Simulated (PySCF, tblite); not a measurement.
# C₆H₈BrNSi₂: geometry, infrared bands and NMR shifts

What infrared bands and NMR shifts should C₆H₈BrNSi₂ (`C#C[C@@H]1C[Si@@](Br)(CC#N)[SiH2]1`) show?

The runs use tblite 0.8.0 and PySCF 2.14.0, with density-fitted response routines of our own; the level of theory stands in each step. All values are computed, except where a source is named. Atoms are numbered from 0 throughout.

### 1 Starting geometry

18 atoms, charge 0, multiplicity 1; geometry from: force field or distance geometry start.

Bonds of the start (Å): C0–C1 1.22, C1–C2 1.46, C2–C3 1.51, C3–Si4 1.83, Si4–Br5 2.24, Si4–C6 1.85, C6–C7 1.45, C7–N8 1.15, Si4–Si9 2.21, Si9–C2 1.87, C0–H10 1.06, C2–H11 1.09, C3–H12 1.14, C3–H13 1.10, C6–H14 1.13, C6–H15 1.11, Si9–H16 1.48, Si9–H17 1.45.

### 2 Geometry optimisation with GFN2-xTB

What the job is given:

```
{"job": {"kind": "relax", "xc": "GFN2-xTB", "basis": "xTB"}, "charge": 0, "multiplicity": 1}
C      3.222700     0.928500    -0.934600
C      2.390200     0.066100    -0.682400
C      1.418000    -0.975000    -0.348300
C      0.168500    -0.842300    -1.187700
Si    -0.453400     0.705400    -0.438900
Br     0.639700     2.598700    -0.925100
C     -2.286200     0.938000    -0.290800
C     -3.018800    -0.303900    -0.156300
N     -3.598400    -1.287500    -0.051200
Si     0.380500    -0.572900     1.155100
H      3.932900     1.678800    -1.172800
H      1.881300    -1.963900    -0.373300
H     -0.510700    -1.718800    -0.928900
H      0.399000    -0.871700    -2.261700
H     -2.429900     1.574800     0.637600
H     -2.694600     1.558200    -1.112200
H     -0.505300    -1.670100     1.594500
H      1.055800     0.163800     2.200500
```

On the command line:

```console
> OMP_NUM_THREADS=1 python probes_run.py task.json out
```

This one command runs all jobs of the session in turn.

The program printed:

```text
step      E/eV     max force
  0    -741.08990    3.440
  1    -741.33635    5.929
  2    -741.43217    4.073
  3    -741.63132    1.267
  4    -741.74080    0.970
  5    -741.86779    1.906
  6    -741.85700    5.039
  7    -741.97198    0.674
  8    -742.00024    0.499
  9    -742.07950    0.877
 10    -742.12431    0.940
 11    -742.17521    0.504
 12    -742.19623    0.372
 13    -742.21488    0.462
 14    -742.23209    0.411
 15    -742.24794    0.358
 16    -742.26300    0.315
 17    -742.27714    0.317
 18    -742.28788    0.289
 19    -742.29594    0.269
 20    -742.30438    0.330
 21    -742.31431    0.333
 22    -742.32395    0.333
 23    -742.33140    0.189
 24    -742.33664    0.149
 25    -742.34102    0.173
 26    -742.34532    0.195
 27    -742.34950    0.167
 28    -742.35334    0.172
 29    -742.35681    0.194
 30    -742.36006    0.178
 31    -742.36331    0.137
 32    -742.36634    0.137
 33    -742.36871    0.115
 34    -742.37066    0.127
 35    -742.37295    0.140
 36    -742.37622    0.192
 37    -742.38053    0.246
 38    -742.38497    0.221
 39    -742.38842    0.134
 40    -742.39115    0.126
 41    -742.39408    0.129
 42    -742.39723    0.128
 43    -742.40018    0.124
 44    -742.40269    0.130
 45    -742.40511    0.144
 46    -742.40770    0.131
 47    -742.41010    0.124
 48    -742.41195    0.114
 49    -742.41354    0.104
 50    -742.41539    0.141
 51    -742.41744    0.125
 52    -742.41914    0.110
 53    -742.42019    0.100
 54    -742.42078    0.063
 55    -742.42126    0.076
 56    -742.42176    0.065
 57    -742.42260    0.071
 58    -742.42309    0.061
 59    -742.42371    0.056
 60    -742.42422    0.079
 61    -742.42478    0.069
 62    -742.42528    0.065
 63    -742.42572    0.048
 64    -742.42616    0.073
 65    -742.42674    0.100
 66    -742.42746    0.101
 67    -742.42822    0.069
 68    -742.42886    0.065
 69    -742.42936    0.048
 70    -742.42974    0.047
 71    -742.43006    0.061
 72    -742.43033    0.039
 73    -742.43065    0.042
 74    -742.43104    0.058
 75    -742.43148    0.072
 76    -742.43191    0.066
 77    -742.43229    0.045
 78    -742.43264    0.050
 79    -742.43298    0.050
 80    -742.43327    0.056
 81    -742.43354    0.038
 82    -742.43385    0.040
 83    -742.43423    0.052
 84    -742.43464    0.059
 85    -742.43504    0.054
 86    -742.43543    0.042
 87    -742.43583    0.054
 88    -742.43618    0.053
 89    -742.43642    0.046
 90    -742.43655    0.027
 91    -742.43670    0.031
 92    -742.43693    0.062
 93    -742.43727    0.077
 94    -742.43760    0.060
 95    -742.43780    0.050
 96    -742.43791    0.023
 97    -742.43799    0.028
 98    -742.43813    0.040
 99    -742.43835    0.044
100    -742.43860    0.044
101    -742.43883    0.033
102    -742.43901    0.027
103    -742.43921    0.040
104    -742.43943    0.070
105    -742.43973    0.061
106    -742.44004    0.056
107    -742.44029    0.056
108    -742.44052    0.064
109    -742.44075    0.153
110    -742.44104    0.136
111    -742.44141    0.086
112    -742.44166    0.032
113    -742.44179    0.053
114    -742.44197    0.040
115    -742.44210    0.045
116    -742.44221    0.037
117    -742.44231    0.022
118    -742.44240    0.018
119    -742.44248    0.019
120    -742.44256    0.021
121    -742.44264    0.019
122    -742.44271    0.017
123    -742.44276    0.017
124    -742.44280    0.018
125    -742.44286    0.026
126    -742.44292    0.025
127    -742.44297    0.023
128    -742.44302    0.013
129    -742.44305    0.013
130    -742.44306    0.018
131    -742.44308    0.008
```

Relaxation path: (not every step is listed) (the energy doesn't fall at every step)

```tsv
step	energy from step 0 (eV)	largest force (eV/Å)
0	0.0000	3.4395
1	-0.2465	5.9294
2	-0.3423	4.0730
3	-0.5414	1.2667
4	-0.6509	0.9700
5	-0.7779	1.9055
6	-0.7671	5.0389
7	-0.8821	0.6744
8	-0.9103	0.4994
19	-1.2060	0.2689
30	-1.2702	0.1784
41	-1.3042	0.1291
52	-1.3292	0.1096
63	-1.3358	0.0475
74	-1.3411	0.0584
85	-1.3451	0.0536
96	-1.3480	0.0228
107	-1.3504	0.0556
118	-1.3525	0.0178
126	-1.3530	0.0255
127	-1.3531	0.0227
128	-1.3531	0.0125
129	-1.3532	0.0128
130	-1.3532	0.0178
131	-1.3532	0.0082
```

Distances of close pairs at the start and the end, largest changes first:

```tsv
bond	before (Å)	after (Å)	change (Å)
Si4–Si9	2.207	2.334	+0.127
C3–Si4	1.828	1.922	+0.093
C2–Si9	1.870	1.950	+0.080
Si4–C6	1.853	1.930	+0.076
C3–H12	1.139	1.090	-0.048
C2–C3	1.511	1.558	+0.047
C6–H14	1.135	1.091	-0.044
C0–C1	1.225	1.198	-0.027
```

The final coordinates are the input of the step that follows.

### 3 Harmonic vibrations with GFN2-xTB

What the job is given:

```
{"job": {"kind": "ir", "xc": "GFN2-xTB", "basis": "xTB"}, "charge": 0, "multiplicity": 1}
C      3.698572    -0.005866    -0.818984
C      2.593949    -0.425030    -0.621399
C      1.244927    -0.872453    -0.389123
C      0.252314    -0.214866    -1.394164
Si    -0.730881     0.922690    -0.197682
Br    -0.415953     3.112150    -0.681235
C     -2.643986     0.747448    -0.381673
C     -3.024091    -0.571552    -0.000336
N     -3.260915    -1.643738     0.322938
Si     0.574827    -0.256498     1.335743
H      4.673103     0.336548    -0.999850
H      1.230265    -1.960927    -0.485627
H     -0.373144    -0.974049    -1.864240
H      0.787127     0.294728    -2.195633
H     -3.152496     1.469860     0.257956
H     -2.951112     0.931055    -1.413425
H     -0.096810    -1.303550     2.104105
H      1.585546     0.420367     2.146212
```

The program printed:

```text
mode    cm-1     km/mol
  1      -7.7      0.12
  2      33.4     10.44
  3      52.8      2.43
  4      77.2     12.23
  5     108.1      9.67
  6     129.0      7.80
  7     154.2      6.53
  8     155.0     11.69
  9     195.7      0.20
 10     274.2     10.93
 11     327.7      9.43
 12     361.5      3.88
 13     372.3      1.11
 14     387.6      5.77
 15     458.4     19.69
 16     470.5     16.46
 17     477.2     16.48
 18     497.7     35.20
 19     586.7    160.85
 20     612.2    246.07
 21     659.8     14.44
 22     663.7      5.58
 23     701.8    114.32
 24     714.1     17.18
 25     734.5     78.67
 26     748.6    100.76
 27     769.0    213.43
 28     940.8     21.31
 29    1015.2     18.72
 30    1038.1      3.73
 31    1064.4      1.52
 32    1095.9     21.04
 33    1127.4      5.07
 34    1163.8    108.13
 35    1219.5      1.66
 36    1248.1      3.53
 37    1404.9      5.91
 38    1465.2      7.99
 39    2260.3    245.52
 40    2266.3    279.37
 41    2279.5     36.93
 42    2398.5    296.14
 43    2940.3     13.84
 44    2960.7     10.57
 45    2980.3     24.52
 46    2981.9     23.74
 47    2996.6     11.96
 48    3398.8      4.92
```

The strongest bands and the atoms that carry them (share of the mass-weighted mode):

```tsv
cm⁻¹	km/mol	atoms
587	160.8	H17 35 %, H16 22 %, H10 11 %
612	246.1	H10 45 %, H16 13 %, Si9 11 %, H17 11 %
702	114.3	C6 17 %, C3 12 %, Si4 12 %, H13 11 %
769	213.4	Si4 22 %, C3 18 %, H16 16 %, H17 14 %
1164	108.1	C6 38 %, H14 32 %, H15 25 %
2260	245.5	H16 92 %
2266	279.4	H17 90 %
2398	296.1	C7 60 %, N8 39 %
```

### 4 Shielding tensors: PBE0/pcSseg-1

The job, as its differences from that of step 3:

```diff
@@ -1,2 +1,2 @@
-{"job": {"kind": "ir", "xc": "GFN2-xTB", "basis": "xTB"}, "charge": 0, "multiplicity": 1}
+{"job": {"kind": "nmr", "xc": "PBE0", "basis": "pcSseg-1"}, "charge": 0, "multiplicity": 1}
 C      3.698572    -0.005866    -0.818984
```

Method: GIAO PBE0/pcSseg-1 NMR shielding, non-relativistic, gas phase.

The program printed:

```text
coarse grid: 76136 points
cycle   1  E = -3439.9860009319  dE =  8.399e-02  |g| = 8.906e-01  |ddm| = 4.335e+00
cycle   2  E = -3439.8421040797  dE =  1.439e-01  |g| = 1.043e+00  |ddm| = 1.600e+00
cycle   3  E = -3440.0361716888  dE = -1.941e-01  |g| = 4.900e-01  |ddm| = 1.216e+00
cycle   4  E = -3440.0852878923  dE = -4.912e-02  |g| = 8.547e-02  |ddm| = 3.493e-01
cycle   5  E = -3440.0869522557  dE = -1.664e-03  |g| = 2.087e-02  |ddm| = 1.031e-01
cycle   6  E = -3440.0870494205  dE = -9.716e-05  |g| = 6.457e-03  |ddm| = 2.488e-02
cycle   7  E = -3440.0870575823  dE = -8.162e-06  |g| = 2.701e-03  |ddm| = 7.129e-03
final grid: 158144 points
cycle   8  E = -3440.0870276896  dE =  6.486e-06  |g| = 5.791e-03  |ddm| = 6.864e-03
cycle   9  E = -3440.0869941294  dE =  3.356e-05  |g| = 1.296e-02  |ddm| = 1.327e-02
cycle  10  E = -3440.0870359978  dE = -4.187e-05  |g| = 3.916e-04  |ddm| = 9.269e-03
cycle  11  E = -3440.0870360381  dE = -4.031e-08  |g| = 4.670e-05  |ddm| = 4.624e-04
cycle  12  E = -3440.0870360386  dE = -4.657e-10  |g| = 2.292e-05  |ddm| = 7.065e-05
converged SCF energy = -3440.0870360386

GIAO shielding tensors (ppm)
atom      isotropic    diamagn.    paramagn.     s11        s22        s33       span
  0 C      108.544     257.559    -149.015     39.168     53.117    233.348    194.180
  1 C       94.267     259.265    -164.998    -17.924      3.497    297.229    315.153
  2 C      174.508     253.368     -78.860    164.385    173.026    186.114     21.728
  3 C      150.083     255.416    -105.333    120.245    155.573    174.433     54.188
  4 Si     298.526     878.588    -580.062    229.726    328.649    337.201    107.475
  5 Br    2530.496    3125.762    -595.266   2322.337   2495.313   2773.838    451.502
  6 C      175.705     257.528     -81.824    159.304    174.610    193.200     33.896
  7 C       65.696     261.949    -196.252    -49.280    -45.234    291.604    340.884
  8 N      -30.416     340.130    -370.546   -204.071   -189.006    301.829    505.900
  9 Si     365.763     880.545    -514.783    286.436    353.028    457.825    171.389
 10 H       29.789      34.253      -4.464     24.674     25.103     39.588     14.914
 11 H       28.863      29.945      -1.082     23.834     27.901     34.855     11.022
 12 H       28.915      33.328      -4.412     25.138     28.307     33.301      8.163
 13 H       29.422      31.831      -2.409     25.514     29.054     33.698      8.184
 14 H       29.756      27.769       1.987     23.925     30.304     35.038     11.112
 15 H       29.595      28.233       1.362     24.650     29.627     34.509      9.859
 16 H       26.221      30.236      -4.015     23.412     24.488     30.764      7.352
 17 H       26.773      29.198      -2.425     23.653     24.961     31.703      8.050
```

Run time: 69 s. Hardware: 1 thread of Arm Neoverse V1, shared host; peak memory 1.1 GiB.

The references, computed at this level on geometries of the same kind, shield at (ppm): 1H TMS 31.72, 13C TMS 186.9, 29Si TMS 349.2, 15N NH3 267.7, 79Br HBr 2622. Their shielding less the atom's gives the shift. The references are single molecules in the gas phase, so shifts against H2O, NH3, PH3, H3PO4 or CFCl3 are not on the usual liquid scales and can be off by tens of ppm.

```tsv
atoms	environment	σ (ppm)	δ (ppm)	δ scaled to CDCl3
C7	nitrile carbon	65.7	121.2	116.4
C1	alkyne carbon	94.3	92.7	88.5
C0	terminal alkyne carbon	108.5	78.4	74.6
C3	sp3 CH2 bonded to Si	150.1	36.8	34.0
C2	propargylic sp3 CH bonded to Si	174.5	12.4	10.2
C6	sp3 CH2 bonded to Si, α to a nitrile	175.7	11.2	9.0
H16	hydrogen on a silicon bonded to C, Si, in a 4-membered ring	26.22	5.50	–
H17	hydrogen on a silicon bonded to C, Si, in a 4-membered ring	26.77	4.94	–
H11	hydrogen on a propargylic sp3 CH bonded to Si	28.86	2.85	2.80
H12	hydrogen on an sp3 CH2 bonded to Si	28.92	2.80	2.75
H13	hydrogen on an sp3 CH2 bonded to Si	29.42	2.29	2.27
H15	hydrogen on an sp3 CH2 bonded to Si, α to a nitrile	29.59	2.12	2.11
H14	hydrogen on an sp3 CH2 bonded to Si, α to a nitrile	29.76	1.96	1.95
H10	hydrogen on a terminal alkyne carbon	29.79	1.93	1.92
Si4	silicon bonded to 2 C, Br, Si, in a 4-membered ring	298.5	50.6	–
Si9	silicon bonded to C, Si, 2 H, in a 4-membered ring	365.8	-16.6	–
Br5	bromine bonded to Si	2530	92	–
N8	nitrile nitrogen	-30.4	298.1	–
```

The scaled column applies a straight-line fit of computed shieldings to shifts measured in CDCl3, with any fitted terms for Cl, Br or S neighbours (root-mean-square error 0.16 ppm for H, 1.9 ppm for C).

The run also stored atomic charges by several schemes (e):

```tsv
atoms	Mulliken	IAO	Hirshfeld	ESP fit
C0	-0.38	-0.26	-0.13	-0.40
C1	0.31	-0.03	-0.05	-0.07
C2	-0.54	-0.37	-0.09	-0.08
C3	-0.44	-0.53	-0.16	-0.21
Si4	0.76	0.72	0.30	0.16
Br5	-0.38	-0.25	-0.12	-0.13
C6	-0.50	-0.57	-0.14	-0.54
C7	0.03	0.14	0.08	0.49
N8	-0.24	-0.26	-0.23	-0.51
Si9	0.46	0.47	0.28	0.32
```

Mayer bond orders: C0–C1 2.51, C1–C2 1.00, C2–C3 0.98, C3–Si4 0.88, Si4–Br5 0.90, Si4–C6 0.82, C6–C7 1.04, C7–N8 3.02, Si4–Si9 0.89, Si9–C2 0.85.

Ring of atoms C2, C3, Si4, Si9: NICS(0) 0.8, NICS(1) -0.6, NICS(1)zz 4.9 ppm (means of both faces).

### 5 Outcome

| quantity | value |
| --- | --- |
| strongest single infrared mode (GFN2-xTB) | 2398 cm⁻¹, 296 km/mol |
| zero-point energy (GFN2-xTB) | 72.9 kcal/mol |
| 13C shifts against TMS (PBE0/pcSseg-1) | 121.2, 92.7, 78.4, 36.8, 12.4, 11.2 ppm |
| 1H shifts against TMS (PBE0/pcSseg-1) | 5.50, 4.94, 2.85, 2.80, 2.29, 2.12, 1.96, 1.93 ppm |
| 29Si shifts against TMS (PBE0/pcSseg-1) | 50.6, -16.6 ppm |
| 79Br shifts against HBr (PBE0/pcSseg-1) | 92 ppm |
| 15N shifts against NH3 (PBE0/pcSseg-1) | 298.1 ppm |

In words: Relaxing lowered the energy by 1.353 eV in 131 steps; the close pair that moved most is Si4–Si9, from 2.207 to 2.334 Å. The lowest mode is slightly imaginary (8i cm⁻¹), a soft motion within the noise of the Hessian, so the minimum is not strictly shown. The strongest single mode, at 2398 cm⁻¹, moves mainly C7 and N8. GFN2-xTB is a fitted tight-binding method: band positions and strengths are rough. Its intensities can rank the bands wrongly. C7 (nitrile carbon) lies farthest downfield among carbon, at 121.2 ppm; C≡N carbons fall here, among the sp2 signals but without a proton. At PBE0/pcSseg-1: The largest span, 506 ppm, is at N8, where the paramagnetic term is -371 ppm. Spin-orbit coupling is left out, which matters for shieldings and couplings at and beside the heavy atoms.
